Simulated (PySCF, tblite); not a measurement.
# C₅H₆O: Lewis adducts, part 4 of 4

tblite 0.8.0 and PySCF 2.14.0. Atoms count from 0. The steps go on from the part before.

### 35 Single point (C5H6FO−, C[C@@]1(F)C=C([O-])C1): PBE/ma-def2-SVP

Geometry: PBE0-D3(BJ)/def2-SVP.

What the job is given:

```
{"job": {"kind": "sp", "xc": "PBE", "basis": "ma-def2-SVP", "grid": 2, "scf": {"guess": "1e", "max_cycle": 100, "fallback": true}}, "charge": -1, "multiplicity": 1}
C     -1.604262     0.294280    -0.233701
C     -0.279936    -0.438772    -0.367047
C      0.857184     0.200239    -1.057045
C      1.714155     0.143483     0.053683
O      2.848651     0.500242     0.388092
C      0.602423    -0.567415     0.890079
H     -2.323674    -0.279997     0.375903
H     -2.052151     0.449311    -1.229421
H     -1.447248     1.279719     0.229682
H      0.939889     0.627709    -2.062913
H      0.255368    -0.014660     1.785007
H      0.803384    -1.616414     1.171144
F     -0.668912    -1.736367    -0.862147
```

Log:

```text
final grid: 111088 points
cycle   1  E = -223.9573907666  dE =  8.306e+01  |g| = 1.226e+01  |ddm| = 6.984e+03
cycle   2  E = -274.3134243226  dE = -5.036e+01  |g| = 1.091e+01  |ddm| = 6.988e+03
cycle   3  E = -331.7833027096  dE = -5.747e+01  |g| = 9.435e+00  |ddm| = 5.303e+01
cycle   4  E = -324.2845088189  dE =  7.499e+00  |g| = 9.551e+00  |ddm| = 8.423e+01
cycle   5  E = -359.5364412813  dE = -3.525e+01  |g| = 4.784e+00  |ddm| = 7.132e+01
cycle   6  E = -366.5534393573  dE = -7.017e+00  |g| = 2.731e+00  |ddm| = 4.071e+01
cycle   7  E = -367.9022077508  dE = -1.349e+00  |g| = 1.535e+00  |ddm| = 7.617e+00
cycle   8  E = -368.1371457794  dE = -2.349e-01  |g| = 1.296e+00  |ddm| = 7.775e+00
cycle   9  E = -368.4757558387  dE = -3.386e-01  |g| = 5.282e-01  |ddm| = 3.183e+00
cycle  10  E = -368.5171688364  dE = -4.141e-02  |g| = 3.310e-01  |ddm| = 1.758e+00
cycle  11  E = -368.5357705748  dE = -1.860e-02  |g| = 1.015e-01  |ddm| = 8.258e-01
cycle  12  E = -368.5385505661  dE = -2.780e-03  |g| = 2.117e-02  |ddm| = 2.635e-01
cycle  13  E = -368.5386062534  dE = -5.569e-05  |g| = 1.414e-02  |ddm| = 9.051e-02
cycle  14  E = -368.5386527089  dE = -4.646e-05  |g| = 2.878e-03  |ddm| = 4.255e-02
cycle  15  E = -368.5386546636  dE = -1.955e-06  |g| = 9.364e-04  |ddm| = 1.037e-02
cycle  16  E = -368.5386548905  dE = -2.269e-07  |g| = 2.263e-04  |ddm| = 4.866e-03
cycle  17  E = -368.5386549027  dE = -1.217e-08  |g| = 5.251e-05  |ddm| = 8.379e-04
cycle  18  E = -368.5386549032  dE = -5.040e-10  |g| = 2.904e-05  |ddm| = 1.960e-04
converged SCF energy = -368.5386549032
```

It took 39 s on 1 thread of Intel Xeon at 2.70GHz, shared host.

### 36 Single point (F−): PBE/ma-def2-SVP

Geometry: atom.

What the job is given:

```
{"job": {"kind": "sp", "xc": "PBE", "basis": "ma-def2-SVP", "grid": 2, "scf": {"guess": "1e", "max_cycle": 100, "fallback": true}}, "charge": -1, "multiplicity": 1}
F      0.000000     0.000000     0.000000
```

Log:

```text
final grid: 11608 points
cycle   1  E = -86.3822535653  dE =  6.811e+00  |g| = 3.884e+00  |ddm| = 8.262e+00
cycle   2  E = -94.8703266445  dE = -8.488e+00  |g| = 4.148e+00  |ddm| = 7.660e+00
cycle   3  E = -98.3520910344  dE = -3.482e+00  |g| = 2.632e+00  |ddm| = 2.643e+00
cycle   4  E = -98.6902613726  dE = -3.382e-01  |g| = 2.365e+00  |ddm| = 2.950e-01
cycle   5  E = -98.7297007731  dE = -3.944e-02  |g| = 2.318e+00  |ddm| = 3.674e-02
cycle   6  E = -99.6851924966  dE = -9.555e-01  |g| = 2.954e-02  |ddm| = 1.245e+00
cycle   7  E = -99.6852028159  dE = -1.032e-05  |g| = 3.611e-02  |ddm| = 5.463e-02
cycle   8  E = -99.6854150664  dE = -2.123e-04  |g| = 1.115e-03  |ddm| = 1.780e-02
cycle   9  E = -99.6854153399  dE = -2.735e-07  |g| = 9.996e-04  |ddm| = 2.461e-03
cycle  10  E = -99.6854155416  dE = -2.017e-07  |g| = 2.617e-05  |ddm| = 7.330e-04
cycle  11  E = -99.6854155418  dE = -1.167e-10  |g| = 4.615e-08  |ddm| = 1.477e-05
converged SCF energy = -99.6854155418
```

Run time: 0.14 s. Hardware: 1 thread of Intel Xeon at 2.70GHz, shared host.

### 37 Single point (C₅H₆FO−, CC1=C[C@@]([O-])(F)C1): PBE/ma-def2-SVP

Geometry: PBE0-D3(BJ)/def2-SVP.

What the job is given:

```
{"job": {"kind": "sp", "xc": "PBE", "basis": "ma-def2-SVP", "grid": 2, "scf": {"guess": "1e", "max_cycle": 100, "fallback": true}}, "charge": -1, "multiplicity": 1}
C     -1.665695    -0.266987    -0.369123
C     -0.221776     0.044407    -0.180521
C      0.734602     0.549606    -0.975964
C      1.853412     0.427571     0.100396
O      2.922143    -0.185286    -0.083461
C      0.659638    -0.144108     1.033873
H     -1.877792    -1.336951    -0.184909
H     -2.009935    -0.023776    -1.387966
H     -2.294837     0.296716     0.344765
H      0.720448     0.864662    -2.030188
H      0.400337     0.462215     1.921575
H      0.837387    -1.195064     1.328884
F      2.042195     1.837137     0.593458
```

Log:

```text
final grid: 111088 points
cycle   1  E = -155.8605321775  dE =  1.474e+02  |g| = 1.623e+01  |ddm| = 2.676e+03
cycle   2  E = -198.1102419307  dE = -4.225e+01  |g| = 1.545e+01  |ddm| = 2.681e+03
cycle   3  E = -297.8977105713  dE = -9.979e+01  |g| = 1.085e+01  |ddm| = 8.333e+01
cycle   4  E = -321.4998045588  dE = -2.360e+01  |g| = 9.393e+00  |ddm| = 4.284e+02
cycle   5  E = -363.8077138687  dE = -4.231e+01  |g| = 3.628e+00  |ddm| = 4.437e+02
cycle   6  E = -362.7067323216  dE =  1.101e+00  |g| = 4.464e+00  |ddm| = 3.566e+02
cycle   7  E = -367.9608370858  dE = -5.254e+00  |g| = 1.553e+00  |ddm| = 3.638e+02
cycle   8  E = -368.0915498253  dE = -1.307e-01  |g| = 1.268e+00  |ddm| = 6.637e+00
cycle   9  E = -368.4339483708  dE = -3.424e-01  |g| = 6.140e-01  |ddm| = 4.728e+00
cycle  10  E = -368.5063558636  dE = -7.241e-02  |g| = 1.972e-01  |ddm| = 1.777e+00
cycle  11  E = -368.5109669111  dE = -4.611e-03  |g| = 1.581e-01  |ddm| = 2.013e+00
cycle  12  E = -368.5162627500  dE = -5.296e-03  |g| = 4.669e-02  |ddm| = 1.001e+00
cycle  13  E = -368.5167726365  dE = -5.099e-04  |g| = 1.245e-02  |ddm| = 1.850e-01
cycle  14  E = -368.5168057282  dE = -3.309e-05  |g| = 5.434e-03  |ddm| = 9.772e-02
cycle  15  E = -368.5168117978  dE = -6.070e-06  |g| = 1.540e-03  |ddm| = 1.133e-02
cycle  16  E = -368.5168124336  dE = -6.358e-07  |g| = 2.806e-04  |ddm| = 9.915e-03
cycle  17  E = -368.5168124499  dE = -1.629e-08  |g| = 1.390e-04  |ddm| = 1.464e-03
cycle  18  E = -368.5168124536  dE = -3.725e-09  |g| = 5.237e-05  |ddm| = 4.794e-04
converged SCF energy = -368.5168124536
```

Run time: 32 s. Hardware: 1 thread of Intel Xeon at 2.70GHz, shared host.

### 38 Lewis adducts: PBE/ma-def2-SVP

This step combines the energies above: geometries from PBE0-D3(BJ)/def2-SVP, zero-point and thermal terms from GFN2-xTB.

What the job is given:

```
{"job": {"kind": "la", "atoms": [1, 3], "partners": ["H-", "F-"], "geom": {"xc": "PBE0", "basis": "def2-SVP", "d3": "d3bj", "grid": 1}, "level": {"xc": "PBE", "basis": "ma-def2-SVP", "scf": {"guess": "1e", "max_cycle": 100, "fallback": true}}}, "charge": 0, "multiplicity": 1}
C     -1.717891     0.052452    -0.210408
C     -0.241975     0.049388    -0.162335
C      0.738681     0.338970    -1.053784
C      1.795538     0.029821    -0.060408
O      2.992165     0.026547    -0.031511
C      0.694047    -0.306688     0.982496
H     -2.108156    -0.955819     0.007171
H     -2.100457     0.377305    -1.187332
H     -2.124843     0.715491     0.570989
H      0.737685     0.668683    -2.094830
H      0.663411     0.358261     1.862142
H      0.674248    -1.355928     1.322451
```

Output (the driver's rows laid out field by field):

```text
Lewis adducts, PBE/ma-def2-SVP // PBE0-D3(BJ)/def2-SVP

row 1
  formula                 C5H7O
  charge                  -1
  multiplicity            1
  smiles                  C[C@@H]1C=C([O-])C1
  kept                    yes
  pieces                  1
  point_group             C1
  partner                 H-
  start_atom              1
  bound_to                1 C 1.119
  nearest                 1 C 1.119
  parent_bonds_kept       yes
  electronic              260.67
  enthalpy                241.08
  free_energy             207.59
  partner_charge          0.064

row 2
  formula                 C5H7O
  charge                  -1
  multiplicity            1
  smiles                  CC1=C[C@H]([O-])C1
  kept                    yes
  pieces                  1
  point_group             C1
  partner                 H-
  start_atom              3
  bound_to                3 C 1.159
  nearest                 3 C 1.159
  parent_bonds_kept       yes
  electronic              148.97
  enthalpy                135.42
  free_energy             103.85
  partner_charge          -0.016

row 3
  formula                 C5H6FO
  charge                  -1
  multiplicity            1
  smiles                  C[C@@]1(F)C=C([O-])C1
  kept                    yes
  pieces                  1
  point_group             C1
  partner                 F-
  start_atom              1
  bound_to                1 C 1.442
  nearest                 1 C 1.442
  parent_bonds_kept       yes
  electronic              139.31
  enthalpy                139.31
  free_energy             100.65
  partner_charge          -0.405

row 4
  formula                 C5H6FO
  charge                  -1
  multiplicity            1
  smiles                  CC1=C[C@@]([O-])(F)C1
  kept                    yes
  pieces                  1
  point_group             C1
  partner                 F-
  start_atom              3
  bound_to                3 C 1.505
  nearest                 3 C 1.505
  parent_bonds_kept       yes
  faults                  thermal_terms_from_another_structure
  electronic              81.96
  enthalpy                83.15
  free_energy             46.93
  partner_charge          -0.474
```

It took 2.7 min on 1 thread of Intel Xeon at 2.70GHz, shared host.

Energy given off on binding (kJ/mol, gas phase, 298 K for the thermal columns):

```csv
partner,nearest atom,electronic,enthalpy,free energy
H- at C1,"C1, 1.12 Å",260.7,241.1,207.6
H- at C3,"C3, 1.16 Å",149.0,135.4,103.8
F- at C1,"C1, 1.44 Å",139.3,139.3,100.7
F- at C3,"C3, 1.50 Å",82.0,83.2,46.9
```

The driver flags rows whose values are rough: thermal terms taken from another structure (F-).

### 39 Results

The summary covers parts 1 to 4.

| quantity | value |
| --- | --- |
| strongest single infrared mode (GFN2-xTB) | 1866 cm⁻¹, 517 km/mol |
| zero-point energy (GFN2-xTB) | 58.9 kcal/mol |
| point group | Cs |
| rotational constants (main isotopes) | 11.74, 2.45, 2.08 GHz |
| binding enthalpy (−ΔH), H- at C1 (wB97X-D3(BJ)/ma-def2-SVP) | 247.0 kJ/mol |
| binding enthalpy (−ΔH), H- at C3 (wB97X-D3(BJ)/ma-def2-SVP) | 132.5 kJ/mol |
| binding enthalpy (−ΔH), F- at C1 (wB97X-D3(BJ)/ma-def2-SVP) | 133.6 kJ/mol |
| binding enthalpy (−ΔH), F- at C3 (wB97X-D3(BJ)/ma-def2-SVP) | 72.0 kJ/mol |
| binding enthalpy (−ΔH), H- at C1 (PBE/ma-def2-SVP) | 241.1 kJ/mol |
| binding enthalpy (−ΔH), H- at C3 (PBE/ma-def2-SVP) | 135.4 kJ/mol |

In words: No mode is imaginary among the 30: a minimum at this level. The strongest single mode, at 1866 cm⁻¹, moves mainly C3 and O4. GFN2-xTB is a fitted tight-binding method: band positions and strengths are rough. Its intensities can rank the bands wrongly. The optimisation took 3 steps and gained 0.032 eV; among the close pairs (by a distance rule), C2–H9 changed most, from 1.074 to 1.092 Å (PBE0/def2-SVP). No frequency check was run at this level, so the end point may be a saddle. At wB97X-D3(BJ)/ma-def2-SVP the binding enthalpy (−ΔH) runs from 72.0 kJ/mol (F- at C3) to 247.0 kJ/mol (H- at C1). The driver flags rows whose values are rough: thermal terms taken from another structure (F-). At PBE/ma-def2-SVP the binding enthalpy (−ΔH) runs from 83.2 kJ/mol (F- at C3) to 241.1 kJ/mol (H- at C1).
